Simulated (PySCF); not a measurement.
**4-(aminomethyl)pyridine: runs on many settings**

Which settings matter for 4-(aminomethyl)pyridine (`NCc1ccncc1`)?

Computed with PySCF 2.14.0, with density-fitted response routines of our own, on a single molecule, in the gas phase or a continuum. Atoms count from 0, in the outputs and in this text.

## Step 1: The molecule as given

16 atoms, charge 0, multiplicity 1; geometry from: GFN2-xTB.

Bonds of the start (Å): N0–C1 1.46, C1–C2 1.51, C2–C3 1.39, C3–C4 1.39, C4–N5 1.32, N5–C6 1.32, C6–C7 1.39, C7–C2 1.39, N0–H8 1.02, N0–H9 1.02, C1–H10 1.09, C1–H11 1.09, C3–H12 1.08, C4–H13 1.08, C6–H14 1.08, C7–H15 1.08.

## Step 2: Spin-spin couplings: PBE0/6-31G* in dichloromethane

The job: settings as JSON, then the geometry in Å.

```
{"job": {"kind": "j", "xc": "PBE0", "basis": "6-31G*", "solvent": "dichloromethane"}, "charge": 0, "multiplicity": 1}
N     -2.442301     0.055502    -0.576668
C     -1.594015    -0.563328     0.435005
C     -0.135959    -0.216104     0.264179
C      0.690831    -0.970389    -0.561991
C      2.002936    -0.564680    -0.744177
N      2.519354     0.511608    -0.176069
C      1.735064     1.231953     0.607279
C      0.409089     0.917811     0.857497
H     -2.359673     1.066348    -0.533524
H     -2.150581    -0.236748    -1.503978
H     -1.734054    -1.645641     0.365046
H     -1.949842    -0.228642     1.413160
H      0.317502    -1.860471    -1.047392
H      2.678041    -1.129121    -1.374349
H      2.195697     2.102369     1.056648
H     -0.189688     1.538478     1.507921
```

With the program's defaults for keys left out, this is: PBE0/6-31G* indirect spin-spin coupling, non-relativistic, IEF-PCM dichloromethane.

Command:

```sh
> OMP_NUM_THREADS=1 python probes_run.py task.json out
```

One launch serves the whole session: the jobs run in the order shown.

Output:

```text
coarse grid: 13600 points
cycle   1  E = -342.5752326433  dE =  1.339e+00  |g| = 4.053e-01  |ddm| = 4.009e+00
cycle   2  E = -342.5759298730  dE = -6.972e-04  |g| = 4.242e-01  |ddm| = 8.962e-01
cycle   3  E = -342.6157146728  dE = -3.978e-02  |g| = 6.627e-02  |ddm| = 4.124e-01
cycle   4  E = -342.6165316391  dE = -8.170e-04  |g| = 2.683e-02  |ddm| = 7.551e-02
cycle   5  E = -342.6166877037  dE = -1.561e-04  |g| = 9.149e-03  |ddm| = 3.220e-02
cycle   6  E = -342.6167077663  dE = -2.006e-05  |g| = 2.733e-03  |ddm| = 1.185e-02
cycle   7  E = -342.6167096445  dE = -1.878e-06  |g| = 2.533e-04  |ddm| = 2.713e-03
final grid: 132208 points
cycle   8  E = -342.5446436206  dE = -3.761e-05  |g| = 7.653e-03  |ddm| = 2.547e-02
cycle   9  E = -342.5446448022  dE = -1.182e-06  |g| = 7.697e-03  |ddm| = 1.660e-02
cycle  10  E = -342.5446589604  dE = -1.416e-05  |g| = 9.412e-04  |ddm| = 7.693e-03
cycle  11  E = -342.5446591595  dE = -1.991e-07  |g| = 2.165e-04  |ddm| = 9.626e-04
cycle  12  E = -342.5446591678  dE = -8.375e-09  |g| = 8.698e-05  |ddm| = 2.456e-04
cycle  13  E = -342.5446591696  dE = -1.760e-09  |g| = 2.878e-05  |ddm| = 1.108e-04
cycle  14  E = -342.5446591698  dE = -2.047e-10  |g| = 4.098e-06  |ddm| = 3.029e-05
converged SCF energy = -342.5446591698

Indirect spin-spin couplings (Hz)
  i      j    bonds     total        FC       PSO       DSO        SD
  0 N    1 C    1     -7.895    -7.106    -0.138    -0.080    -0.570
  0 N    2 C    2      0.601     0.054     0.443    -0.012     0.116
  0 N    3 C    3     -0.254    -0.274    -0.013     0.004     0.029
  0 N    4 C    4      0.158     0.170    -0.019     0.017    -0.009
  0 N    6 C    4      0.159     0.171    -0.020     0.017    -0.010
  0 N    7 C    3     -0.250    -0.272    -0.013     0.005     0.030
  0 N    8 H    1    -65.348   -62.719    -2.212    -0.305    -0.112
  0 N    9 H    1    -65.330   -62.699    -2.214    -0.306    -0.112
  0 N   10 H    2     -1.404    -1.287    -0.205     0.071     0.016
  0 N   11 H    2     -1.332    -1.213    -0.206     0.071     0.016
  1 C    2 C    1     51.545    52.127    -0.864     0.282         -
  1 C    3 C    2      0.479     0.655    -0.194     0.018         -
  1 C    4 C    3      3.303     3.290     0.070    -0.058         -
  1 C    5 N    4      0.334     0.299     0.002     0.026     0.007
  1 C    6 C    3      3.301     3.289     0.069    -0.058         -
  1 C    7 C    2      0.494     0.672    -0.195     0.017         -
  1 C    8 H    2     -1.916    -1.875     0.285    -0.326         -
  1 C    9 H    2     -1.934    -1.896     0.286    -0.324         -
  1 C   10 H    1    156.405   155.092     0.319     0.994         -
  1 C   11 H    1    156.331   155.018     0.319     0.994         -
  1 C   12 H    3      3.959     3.952    -0.109     0.116         -
  1 C   13 H    4      0.616     0.702     0.198    -0.284         -
  1 C   14 H    4      0.614     0.701     0.197    -0.284         -
  1 C   15 H    3      3.961     3.954    -0.109     0.116         -
  2 C    3 C    1     79.435    85.130    -5.982     0.287         -
  2 C    4 C    2     -3.971    -4.179     0.190     0.017         -
  2 C    5 N    3     -4.029    -2.733    -0.235     0.003    -1.064
  2 C    6 C    2     -3.969    -4.178     0.192     0.017         -
  2 C    7 C    1     79.481    85.178    -5.984     0.287         -
  2 C    8 H    3      0.985     1.004    -0.159     0.140         -
  2 C    9 H    3      1.084     1.100    -0.163     0.147         -
  2 C   10 H    2     -2.951    -2.778    -0.215     0.042         -
  2 C   11 H    2     -2.955    -2.779    -0.217     0.041         -
  2 C   12 H    2     -2.217    -0.947    -1.077    -0.193         -
  2 C   13 H    3      5.487     5.750     0.190    -0.453         -
  2 C   14 H    3      5.482     5.746     0.190    -0.453         -
  2 C   15 H    2     -2.205    -0.934    -1.078    -0.194         -
  3 C    4 C    1     77.321    83.096    -6.035     0.260         -
  3 C    5 N    2      3.129     2.750    -0.093     0.015     0.457
  3 C    6 C    3     12.336    11.801     0.534     0.002         -
  3 C    7 C    2     -2.717    -2.883     0.161     0.004         -
  3 C    8 H    4     -0.272    -0.220     0.107    -0.159         -
  3 C    9 H    4     -0.150    -0.222    -0.174     0.246         -
  3 C   10 H    3      3.708     3.815    -0.274     0.167         -
  3 C   11 H    3      5.111     5.289     0.192    -0.369         -
  3 C   12 H    1    158.138   157.248    -0.157     1.046         -
  3 C   13 H    2      4.534     5.634    -0.792    -0.308         -
  3 C   14 H    4     -3.063    -2.894     0.296    -0.465         -
  3 C   15 H    3      4.865     5.089     0.267    -0.491         -
  4 C    5 N    1    -10.065   -14.291     4.893    -0.097    -0.569
  4 C    6 C    2     -8.062    -7.831    -0.187    -0.043         -
  4 C    7 C    3     12.343    11.808     0.533     0.002         -
  4 C    9 H    5      0.216     0.197     0.040    -0.021         -
  4 C   10 H    4     -0.417    -0.348     0.125    -0.194         -
  4 C   11 H    4      0.550     0.678     0.173    -0.301         -
  4 C   12 H    2      0.116     1.358    -0.981    -0.261         -
  4 C   13 H    1    174.346   173.674    -0.374     1.046         -
  4 C   14 H    3     10.538    10.989     0.173    -0.624         -
  4 C   15 H    4     -2.132    -2.026     0.349    -0.455         -
  5 N    6 C    1    -10.067   -14.298     4.897    -0.097    -0.569
  5 N    7 C    2      3.123     2.745    -0.093     0.015     0.457
  5 N   12 H    3     -1.104    -1.293    -0.039     0.215     0.014
  5 N   13 H    2     -8.213    -9.263     0.971     0.118    -0.039
  5 N   14 H    2     -8.217    -9.268     0.971     0.118    -0.039
  5 N   15 H    3     -1.103    -1.292    -0.040     0.215     0.014
  6 C    7 C    1     77.287    83.059    -6.032     0.260         -
  6 C    8 H    5      0.212     0.195     0.041    -0.024         -
  6 C   10 H    4      0.528     0.655     0.172    -0.300         -
  6 C   11 H    4     -0.394    -0.325     0.125    -0.194         -
  6 C   12 H    4     -2.138    -2.033     0.349    -0.455         -
  6 C   13 H    3     10.535    10.986     0.173    -0.624         -
  6 C   14 H    1    174.427   173.756    -0.375     1.046         -
  6 C   15 H    2      0.108     1.349    -0.981    -0.261         -
  7 C    8 H    4     -0.156    -0.223    -0.168     0.236         -
  7 C    9 H    4     -0.270    -0.219     0.106    -0.158         -
  7 C   10 H    3      5.110     5.287     0.190    -0.367         -
  7 C   11 H    3      3.712     3.819    -0.276     0.169         -
  7 C   12 H    3      4.867     5.092     0.267    -0.491         -
  7 C   13 H    4     -3.060    -2.891     0.296    -0.465         -
  7 C   14 H    2      4.547     5.647    -0.792    -0.308         -
  7 C   15 H    1    158.075   157.186    -0.156     1.046         -
  8 H    9 H    2    -11.243   -10.033     2.902    -4.113         -
  8 H   10 H    3     13.451    14.847     2.187    -3.582         -
  8 H   11 H    3      1.980     2.338     0.182    -0.539         -
  8 H   12 H    5     -0.372     0.101     0.603    -1.077         -
  8 H   13 H    6     -0.414    -0.038     0.504    -0.880         -
  8 H   14 H    6     -0.183    -0.041     0.188    -0.330         -
  8 H   15 H    5      0.556     0.133    -0.812     1.236         -
  9 H   10 H    3      1.841     2.206     0.196    -0.560         -
  9 H   11 H    3     13.415    14.811     2.187    -3.583         -
  9 H   12 H    5      0.577     0.133    -0.842     1.285         -
  9 H   13 H    6     -0.177    -0.040     0.182    -0.320         -
  9 H   14 H    6     -0.414    -0.038     0.504    -0.880         -
  9 H   15 H    5     -0.375     0.098     0.603    -1.075         -
 10 H   11 H    2    -16.701   -15.764     1.066    -2.004         -
 10 H   13 H    5     -0.227     0.081     0.482    -0.790         -
 10 H   15 H    4     -0.799    -0.226     0.853    -1.426         -
 11 H   12 H    4     -0.798    -0.221     0.860    -1.438         -
 11 H   14 H    5     -0.229     0.077     0.481    -0.787         -
 12 H   13 H    3      4.684     5.053    -0.034    -0.334         -
 12 H   14 H    5      0.400     1.195     1.130    -1.925         -
 12 H   15 H    4      0.348     1.160     1.133    -1.945         -
 13 H   14 H    4     -1.746    -0.865     1.192    -2.073         -
 13 H   15 H    5      0.395     1.192     1.130    -1.927         -
 14 H   15 H    3      4.679     5.048    -0.035    -0.334         -
```

Wall time 27 s (1 thread of Arm Neoverse V1, shared host); peak memory 0.77 GiB.

The basis is not made for couplings: without tight functions at the nuclei these values are rough.

A choice of the couplings up to four bonds, sorted by the number of bonds, with means over like pairs; isotopes 13C, 1H, 15N:

| pair | bonds | J (Hz) | Fermi contact (Hz) | dihedral (°) |
| --- | --- | --- | --- | --- |
| C4–H13 | 1 | 174.4 | 173.7 | – |
| C3–H12 | 1 | 158.1 | 157.2 | – |
| C1–H10 | 1 | 156.4 | 155.1 | – |
| C2–C3 | 1 | 79.5 | 85.2 | – |
| C3–C4 | 1 | 77.3 | 83.1 | – |
| N0–H8 | 1 | -65.3 | -62.7 | – |
| C1–C2 | 1 | 51.5 | 52.1 | – |
| C4–N5 | 1 | -10.1 | -14.3 | – |
| N0–C1 | 1 | -7.9 | -7.1 | – |
| H10–H11 | 2 | -16.7 | -15.8 | – |
| H8–H9 | 2 | -11.2 | -10.0 | – |
| N5–H13 | 2 | -8.2 | -9.3 | – |
| C4–C6 | 2 | -8.1 | -7.8 | – |
| C3–H13 | 2 | 4.5 | 5.6 | – |
| C2–C4 | 2 | -4.0 | -4.2 | – |
| C3–N5 | 2 | 3.1 | 2.7 | – |
| C2–H10 | 2 | -3.0 | -2.8 | – |
| C3–C7 | 2 | -2.7 | -2.9 | – |
| C3–C6 | 3 | 12.3 | 11.8 | – |
| C4–H14 | 3 | 10.5 | 11.0 | 180 |
| H8–H10 | 3 | 7.7 | 8.6 | – |
| C2–H13 | 3 | 5.5 | 5.7 | 180 |
| C3–H15 | 3 | 4.9 | 5.1 | -180 |
| H12–H13 | 3 | 4.7 | 5.1 | 0 |
| C3–H10 | 3 | 4.4 | 4.6 | – |
| C2–N5 | 3 | -4.0 | -2.7 | – |
| C1–H12 | 3 | 4.0 | 4.0 | -4 |
| C3–H14 | 4 | -3.1 | -2.9 | – |
| C4–H15 | 4 | -2.1 | -2.0 | – |
| H13–H14 | 4 | -1.7 | -0.9 | – |

Means hide unlike values in this fixed geometry: H8–H10 from 1.8 to 13.5 Hz. They hold only if the pairs exchange fast.

The spin-dipole term was solved for some atoms only; pairs without it lack that part.

Quadrupole couplings from the field gradients of the same density:

| atom | isotope | eQq/h (MHz) | η |
| --- | --- | --- | --- |
| N0 | 14N | -4.736 | 0.20 |
| N5 | 14N | -4.624 | 0.28 |

## Step 3: NMR shieldings: PBE/def2-SVP

Settings changed since step 2:

```diff
@@ -1,2 +1,2 @@
-{"job": {"kind": "j", "xc": "PBE0", "basis": "6-31G*", "solvent": "dichloromethane"}, "charge": 0, "multiplicity": 1}
+{"job": {"kind": "nmr", "xc": "PBE", "basis": "def2-SVP", "pop": false, "scf": {"conv": 1e-11, "aux": "def2-qzvpp-jkfit"}}, "charge": 0, "multiplicity": 1}
 N     -2.442301     0.055502    -0.576668
```

With the program's defaults for keys left out, this is: GIAO PBE/def2-SVP NMR shielding, non-relativistic, gas phase.

Output:

```text
final grid: 132208 points
cycle   1  E = -342.1850138628  dE =  1.014e+00  |g| = 5.265e-01  |ddm| = 4.560e+00
cycle   2  E = -342.1080114879  dE =  7.700e-02  |g| = 7.852e-01  |ddm| = 1.681e+00
cycle   3  E = -342.2566369857  dE = -1.486e-01  |g| = 1.336e-01  |ddm| = 9.981e-01
cycle   4  E = -342.2601356458  dE = -3.499e-03  |g| = 5.576e-02  |ddm| = 1.756e-01
cycle   5  E = -342.2607222949  dE = -5.866e-04  |g| = 2.589e-02  |ddm| = 8.984e-02
cycle   6  E = -342.2609034842  dE = -1.812e-04  |g| = 6.591e-03  |ddm| = 3.744e-02
cycle   7  E = -342.2609148156  dE = -1.133e-05  |g| = 1.285e-03  |ddm| = 7.893e-03
cycle   8  E = -342.2609152009  dE = -3.853e-07  |g| = 4.233e-04  |ddm| = 1.925e-03
cycle   9  E = -342.2609152407  dE = -3.978e-08  |g| = 7.964e-05  |ddm| = 5.082e-04
cycle  10  E = -342.2609152421  dE = -1.430e-09  |g| = 3.059e-05  |ddm| = 1.613e-04
cycle  11  E = -342.2609152423  dE = -1.644e-10  |g| = 1.748e-05  |ddm| = 4.636e-05
cycle  12  E = -342.2609152424  dE = -7.731e-11  |g| = 2.409e-06  |ddm| = 2.256e-05
cycle  13  E = -342.2609152424  dE = -1.364e-12  |g| = 2.317e-06  |ddm| = 5.287e-06
converged SCF energy = -342.2609152424

GIAO shielding tensors (ppm)
atom      isotropic    diamagn.    paramagn.     s11        s22        s33       span
  0 N      211.828     312.475    -100.647    187.827    218.423    229.234     41.408
  1 C      140.323     248.005    -107.682    126.414    137.244    157.311     30.897
  2 C       44.034     260.609    -216.574    -37.909    -14.159    184.171    222.081
  3 C       74.813     255.883    -181.069    -18.303     70.530    172.213    190.516
  4 C       47.466     255.160    -207.694    -48.375     38.134    152.640    201.016
  5 N      -56.810     328.857    -385.667   -360.709   -123.238    313.518    674.227
  6 C       47.460     255.180    -207.719    -48.380     38.151    152.610    200.990
  7 C       74.835     255.839    -181.004    -18.151     70.601    172.054    190.205
  8 H       31.351      32.776      -1.424     24.982     30.432     38.640     13.657
  9 H       31.383      32.804      -1.421     24.977     30.502     38.669     13.693
 10 H       27.943      30.374      -2.431     24.162     27.625     32.042      7.879
 11 H       27.968      30.410      -2.442     24.185     27.670     32.051      7.866
 12 H       24.812      35.017     -10.206     22.148     22.710     29.576      7.428
 13 H       23.088      30.478      -7.389     19.342     22.414     27.508      8.166
 14 H       23.089      30.468      -7.380     19.350     22.414     27.503      8.153
 15 H       24.824      35.019     -10.195     22.166     22.732     29.575      7.409
```

Run time: 26 s. Hardware: 1 thread of Arm Neoverse V1, shared host; peak memory 0.72 GiB.

The references, computed at this level on geometries of the same kind, shield at (ppm): 1H TMS 31.68, 13C TMS 192.2, 15N NH3 270.3. Their shielding less the atom's gives the shift. The references are single molecules in the gas phase, so shifts against H2O, NH3, PH3, H3PO4 or CFCl3 are not on the usual liquid scales and can be off by tens of ppm. Atoms listed in one row are averaged.

| atoms | environment | σ (ppm) | δ (ppm) |
| --- | --- | --- | --- |
| C2 | substituted aromatic carbon | 44.0 | 148.1 |
| C4, C6 | aromatic CH next to a ring nitrogen | 47.5 | 144.7 |
| C3, C7 | aromatic CH | 74.8 | 117.3 |
| C1 | sp3 CH2 bonded to N, on an aromatic ring | 140.3 | 51.8 |
| H13, H14 | hydrogen on an aromatic CH next to a ring nitrogen | 23.09 | 8.59 |
| H12, H15 | hydrogen on an aromatic CH | 24.82 | 6.86 |
| H10, H11 | hydrogen on an sp3 CH2 bonded to N, on an aromatic ring | 27.96 | 3.73 |
| H8, H9 | hydrogen on an amine nitrogen | 31.37 | 0.31 |
| N5 | pyridine-type ring nitrogen | -56.8 | 327.1 |
| N0 | amine nitrogen | 211.8 | 58.5 |

Ring of atoms C2, C3, C4, N5, C6, C7: NICS(0) -7.1, NICS(1) -10.4, NICS(1)zz -27.0 ppm (means of both faces).

(Continued in part 2 of 2.)
